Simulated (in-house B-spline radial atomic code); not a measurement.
**Lr⁹⁹⁺: ionisation energy by several methods**

An exercise on one series of results from a longer session: the logs are not shown, and one member is left open.

Method: Dirac-Coulomb, several functionals; spherical all-electron atom at the radial basis limit. Code: in-house B-spline radial atomic code version 1.

**What is computed**

- element: lawrencium (Z = 103)
- charge: +99
- electrons: 4
- configuration: [He] 2s2
- nucleus: Fermi, rms radius 5.947 fm

Outer shells as boxes (Hund's rule):

[He] 2s2
```
[He] core
2s [↑↓]
```

Set-up of the first run:

Settings of the run:

```ini
Z = 103
electrons = 4.0
configuration = [He] 2s2
hamiltonian = dirac
method = lda_x_rel,vwn
spin_polarised = False
nucleus = fermi
rms_radius = 5.946506266393366
mass_number = 266
atomic_mass = 266.119874
speed_of_light = 137.035999084
```

Among the steps run: relativistic LDA; LDA (VWN5); OLYP, a GGA; RPBE, a GGA.

One table of the session follows, with a row left open; its other results are not shown here.

| method | ΔSCF (eV) |
| --- | --- |
| relativistic LDA | 43162.5 |
| LDA (VWN5) | ? |
| OLYP | 43350.3 |
| RPBE | 43355.2 |

**Question.** Estimate the row for LDA (VWN5).

**Answer.** ΔSCF (eV): 43324.9. In the column «ΔSCF (eV)» it lies between relativistic LDA (43162.5) and OLYP (43350.3).

Run times: 4 timed runs behind this took 0.1 to 0.26 s of wall time each, on one thread (processor not recorded).
